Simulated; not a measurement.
Run this with the DFT code, driven from Python and show what comes out.

Script `c2h8aln.py`:
```python
'''Size of D3 and D4 in C2H8AlN.'''

import logging
import sys
import warnings

import dft as az

logging.basicConfig(stream=sys.stdout, format='[%(levelname)s] %(message)s')
log = logging.getLogger('calc')
log.setLevel(logging.INFO)

config = {
    'basis_set': 'def2-SVP',
}

warnings.simplefilter('ignore', az.DeckWarning)

geometry_ang = [
    ('C', (-1.3379, 1.5728, -0.4613)),
    ('Al', (-0.7368, -0.0349, 0.4276)),
    ('C', (1.1997, -0.4426, 0.4419)),
    ('N', (1.6102, -1.7006, -0.2035)),
    ('H', (-2.0794, 1.3332, -1.3097)),
    ('H', (-1.917, 2.2716, 0.2618)),
    ('H', (-0.4967, 2.1769, -0.8885)),
    ('H', (-1.7299, -1.0139, 1.1135)),
    ('H', (1.778, 0.3945, -0.0165)),
    ('H', (1.5748, -0.482, 1.5355)),
    ('H', (1.1863, -1.6654, -1.167)),
    ('H', (1.0257, -2.4648, 0.3003)),
]
mol = az.Crystal.molecule()
for symbol, xyz in geometry_ang:
    mol = mol.atom(symbol, xyz)

job = mol.calculation().basis(gaussian=config['basis_set'])
for name in ['pbe', 'blyp']:
    for correction in ('d3bj', 'd4'):
        r = job.functional(name, dispersion=correction).run(threads=1, backend='cpu').report
        log.info(f'{name:8s} {correction:5s} total {r["free_energy_ev"]:.5f} eV, of which dispersion {1000 * r["dispersion"]["energy"]["ev"]:.2f} meV')
```

```console
$ python c2h8aln.py
[INFO] pbe      d3bj  total -10277.10065 eV, of which dispersion -201.61 meV
[INFO] pbe      d4    total -10277.08591 eV, of which dispersion -186.88 meV
[INFO] blyp     d3bj  total -10284.02921 eV, of which dispersion -432.30 meV
[INFO] blyp     d4    total -10284.00740 eV, of which dispersion -410.48 meV
```

Caveats:
- Total energies depend on the basis set; only differences at equal settings carry meaning.
- The geometry is a force-field or estimated start, not a minimum of this method, and the basis set is short of its limit. D4 holds the three-body term, and d3bj doesn't.
- Wall time of the script: 10 s on 1 thread of Arm Neoverse V2, on a shared host, peak memory 0.19 GiB.
